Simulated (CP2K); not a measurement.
# C2H4FSi (SMILES C=C[SiH]F): PM3

Aim: the energy difference between two shapes of C2H4FSi at PM3, from 2 runs. 

Program for the calculation: CP2K 2026.2.

1 further run of the same task is left out (set aside as unsound or not needed).

**1. The system as given**

C2H4FSi: 8 atoms, total charge 0, spin state doublet. SMILES: `C=C[SiH]F`. The shape is that of a GFN2-xTB optimisation.

Bond lengths: C1–C2 1.338 Å, C2–Si3 1.840 Å, Si3–F4 1.627 Å, C1–H5 1.077 Å, C1–H6 1.077 Å, C2–H7 1.086 Å, Si3–H8 1.444 Å. Angles: C1–C2–Si3 125.8°, C2–Si3–F4 110.1°, C1–C2–H7 117.9°, Si3–C2–H7 115.9°, C2–C1–H5 121.9°, C2–C1–H6 122.1°, C2–Si3–H8 125.1°, F4–Si3–H8 104.5°, H5–C1–H6 116.0°.

**2. Energy and gradient at PM3**

File mol.inp:

```
&GLOBAL
  PROJECT mol
  RUN_TYPE ENERGY_FORCE
  PRINT_LEVEL MEDIUM
&END

&FORCE_EVAL
  METHOD QUICKSTEP
  &DFT
    MULTIPLICITY 2
    SPIN_POLARIZED T
    &QS
      METHOD PM3
      EPS_DEFAULT 1.0E-10
      &SE
        &COULOMB
          CUTOFF [angstrom] 50
          RC_RANGE [angstrom] 0
        &END
        &EXCHANGE
          CUTOFF [angstrom] 50
          RC_RANGE [angstrom] 0
        &END
      &END
    &END
    &POISSON
      PERIODIC NONE
      POISSON_SOLVER ANALYTIC
    &END
    &SCF
      SCF_GUESS ATOMIC
      EPS_SCF 1.0E-06
      MAX_SCF 100
      ADDED_MOS 4
      &DIAGONALIZATION
        ALGORITHM STANDARD
      &END
      &MIXING
        METHOD DIRECT_P_MIXING
        ALPHA 0.4
      &END
    &END
    &PRINT
      &MOMENTS
        PERIODIC F
        REFERENCE COM
        MAX_MOMENT 1
      &END
      &MO ON
        ENERGIES T
        OCCUPATION_NUMBERS T
        NDIGITS 6
        &EACH
          QS_SCF 0
        &END
        ADD_LAST NUMERIC
      &END
      &HIRSHFELD OFF
      &END
    &END
  &END
  &SUBSYS
    &CELL
      ABC 15.8 14.2 16.1
      PERIODIC NONE
    &END
    &COORD
      SCALED T
      C    0.43630854   0.53961197   0.58265093
      C    0.44392816   0.50071127   0.50729814
      Si   0.53148070   0.42494577   0.47245466
      F    0.53395032   0.42083239   0.37148323
      H    0.38103703   0.57916761   0.60038261
      H    0.48578703   0.53500282   0.62851677
      H    0.39101994   0.50725141   0.46467453
      H    0.61896297   0.43563239   0.49670745
    &END
  &END
  &PRINT
    &FORCES ON
    &END
  &END
&END
```

Command:

```sh
OMP_NUM_THREADS=1 cp2k.psmp -i mol.inp -o mol.out
```

The program printed:

```text
CP2K| version string:                                       CP2K version 2026.2
[...]
 GLOBAL| Method name                                                        CP2K
[...]
 GLOBAL| Run type                                                   ENERGY_FORCE
[...]
                             - Atoms:                                          8
[...]
                             - Spherical basis functions:                     20
[...]
 Number of electrons:                                                         12
[...]
     1 P_Mix/Diag. 0.40E+00    0.0     0.40280855       -25.0759427495 -2.51E+01
[...]
    29 DIIS/Diag.  0.18E-06    0.0     0.00000043       -29.8221060545 -3.02E-13
  *** SCF run converged in    29 steps ***
  Core-core repulsion energy [eV]:                           1102.78370294706770
  Core Hamiltonian energy [eV]:                             -1323.46202956263778
  Two-electron integral energy [eV]:                        -1181.64489728958642
  Electronic energy [eV]:                                   -1914.28447820743099
  Total energy [eV]:                                         -811.50077526036341
  Atomic reference energy [eV]:                               809.43629164325660
  Heat of formation [kcal/mol]:                               -47.60812697244735
[...]
 SE_DIPOLE| Moment [Debye]          0.30035414      -0.56849911      -1.38991924
 SE_DIPOLE| Derivative [a.u.]       0.00000000       0.00000000       0.00000000
 ENERGY| Total FORCE_EVAL ( QS ) energy [hartree]            -29.822106054516400
 FORCES| Atomic forces [hartree/bohr]
 FORCES|   Atom     x               y               z               |f|
 FORCES|      1  6.05061272E-03 -6.10436923E-03 -1.42925110E-02   1.66778029E-02
 FORCES|      2  1.56594773E-02 -9.95269976E-03  4.89846038E-03   1.91903720E-02
 FORCES|      3 -1.97473811E-02  1.00468726E-02 -3.03958492E-02   3.76139118E-02
 FORCES|      4 -6.99875115E-03 -9.98455551E-04  2.30838195E-02   2.41421241E-02
 FORCES|      5 -4.60464738E-03  3.27061756E-03  4.22064564E-03   7.05078480E-03
 FORCES|      6  3.09021694E-03 -2.65762451E-05  5.42283065E-03   6.24157346E-03
 FORCES|      7 -2.46411906E-03  4.09014426E-06 -5.99056960E-03   6.47756309E-03
 FORCES|      8  9.01459167E-03  3.76052050E-03  1.30531737E-02   1.63030586E-02
 FORCES| Sum     3.88578059E-16 -2.77555756E-17 -6.80011603E-16
 FORCES| Total atomic force                                       7.83695770E-16
[...]
```

Run time: 0.32 s. Hardware: 1 thread of Arm Neoverse V1, shared host.

**3. The distorted shape, same level**

File qs.inp:

```
&GLOBAL
    PROJECT_NAME qs
    RUN_TYPE ENERGY_FORCE
    PRINT_LEVEL MEDIUM
&END GLOBAL

&FORCE_EVAL
    METHOD QS
    &DFT
        CHARGE 0
        MULTIPLICITY 2
        UKS T
        &QS
            METHOD PM3
            EPS_DEFAULT 1.0E-10
            &SE
                &COULOMB
                    CUTOFF [angstrom] 50
                    RC_RANGE [angstrom] 0
                &END COULOMB
                &EXCHANGE
                    CUTOFF [angstrom] 50
                    RC_RANGE [angstrom] 0
                &END EXCHANGE
            &END SE
        &END QS
        # no periodic images
        &POISSON
            PERIODIC NONE
            POISSON_SOLVER ANALYTIC
        &END POISSON
        &SCF
            SCF_GUESS ATOMIC
            EPS_SCF 1.0E-06
            MAX_SCF 100
            ADDED_MOS 4
            &DIAGONALIZATION
                ALGORITHM STANDARD
            &END DIAGONALIZATION
            &MIXING
                METHOD DIRECT_P_MIXING
                ALPHA 0.4
            &END MIXING
        &END SCF
        &PRINT
            &MOMENTS
                PERIODIC F
                REFERENCE COM
                MAX_MOMENT 1
            &END MOMENTS
            &MO ON
                ENERGIES T
                OCCUPATION_NUMBERS T
                NDIGITS 6
                &EACH
                    QS_SCF 0
                &END EACH
                ADD_LAST NUMERIC
            &END MO
            &HIRSHFELD OFF
            &END HIRSHFELD
        &END PRINT
    &END DFT
    # atoms, cell and kinds
    &SUBSYS
        &CELL
            ABC [angstrom] 15.9 14.3 16.1
            PERIODIC NONE
        &END CELL
        &COORD
            SCALED T
            C    0.43422748   0.53357531   0.58384801
            C    0.44881616   0.49823203   0.50258516
            Si   0.53070667   0.41954322   0.47088609
            F    0.53781824   0.42008874   0.37204373
            H    0.37858755   0.58045678   0.60288391
            H    0.49116465   0.52875147   0.62795627
            H    0.39488704   0.50592259   0.46890820
            H    0.62141245   0.44109713   0.50203317
        &END COORD
    &END SUBSYS
    # extra output
    &PRINT
        &FORCES ON
        &END FORCES
    &END PRINT
&END FORCE_EVAL
```

Command:

```sh
OMP_NUM_THREADS=1 cp2k.psmp -i qs.inp -o qs.out
```

The program printed:

```text
CP2K| version string:                                       CP2K version 2026.2
[...]
 GLOBAL| Method name                                                        CP2K
[...]
 GLOBAL| Run type                                                   ENERGY_FORCE
[...]
                             - Atoms:                                          8
[...]
                             - Spherical basis functions:                     20
[...]
 Number of electrons:                                                         12
[...]
     1 P_Mix/Diag. 0.40E+00    0.0     0.39568930       -25.1447916481 -2.51E+01
[...]
    26 DIIS/Diag.  0.12E-06    0.0     0.00000082       -29.8031689846 -7.95E-12
  *** SCF run converged in    26 steps ***
  Core-core repulsion energy [eV]:                           1096.05994337975653
  Core Hamiltonian energy [eV]:                             -1321.36455009440738
  Two-electron integral energy [eV]:                        -1171.36172933251942
  Electronic energy [eV]:                                   -1907.04541476066743
  Total energy [eV]:                                         -810.98547138091067
  Atomic reference energy [eV]:                               809.43629164325660
  Heat of formation [kcal/mol]:                               -35.72493627086086
[...]
 SE_DIPOLE| Moment [Debye]          0.40922066      -0.32980964      -1.26999962
 SE_DIPOLE| Derivative [a.u.]       0.00000000       0.00000000       0.00000000
 ENERGY| Total FORCE_EVAL ( QS ) energy [hartree]            -29.803168984569414
 FORCES| Atomic forces [hartree/bohr]
 FORCES|   Atom     x               y               z               |f|
 FORCES|      1  3.81966085E-02 -1.69504365E-03 -3.60693318E-02   5.25628269E-02
 FORCES|      2  1.65435316E-02  5.41308250E-03  9.90849466E-02   1.00602269E-01
 FORCES|      3  1.28550740E-02  2.55035327E-02 -2.09242594E-03   2.86367134E-02
 FORCES|      4 -5.08051608E-03 -5.58031791E-03  2.66913847E-03   8.00474182E-03
 FORCES|      5  2.74282370E-02 -2.60709184E-02 -1.03089762E-02   3.92208613E-02
 FORCES|      6 -3.36633306E-02  2.31393261E-03 -1.48646700E-02   3.68718392E-02
 FORCES|      7 -4.03733025E-02  5.56923664E-03 -4.08066254E-02   5.76732228E-02
 FORCES|      8 -1.59063021E-02 -5.45350449E-03  2.38794428E-03   1.69839169E-02
 FORCES| Sum     1.94289029E-16  3.53883589E-16 -4.16333634E-17
 FORCES| Total atomic force                                       4.05851153E-16
[...]
```

Wall time 0.32 s (1 thread of Arm Neoverse V1, shared host).

**4. Results**

Level: PM3.

| quantity | value |
| --- | --- |
| first shape: total energy | -29.82211 Eh |
| first shape: dipole moment | 1.53 D |
| first shape: HOMO energy (highest over α and β) | -7.81 eV |
| first shape: LUMO energy (lowest over α and β) | -1.38 eV |
| first shape: heat of formation at this unrelaxed shape | -47.6 kcal/mol |
| first shape: largest force on an atom | 1.934 eV/Å |
| distorted shape: total energy | -29.80317 Eh |
| distorted shape: dipole moment | 1.37 D |
| distorted shape: HOMO energy (highest over α and β) | -8.06 eV |
| distorted shape: LUMO energy (lowest over α and β) | -1.52 eV |
| distorted shape: heat of formation at this unrelaxed shape | -35.7 kcal/mol |
| distorted shape: largest force on an atom | 5.173 eV/Å |
| energy change with the atoms displaced | 0.515 eV |

**Reading.** With the atoms displaced the energy rises by 0.52 eV (11.9 kcal/mol). The first shape isn't relaxed at this level, so the change isn't measured from a minimum. The largest force (first shape) is 1.93 eV/Å: the shape isn't a stationary point for this species at this level.
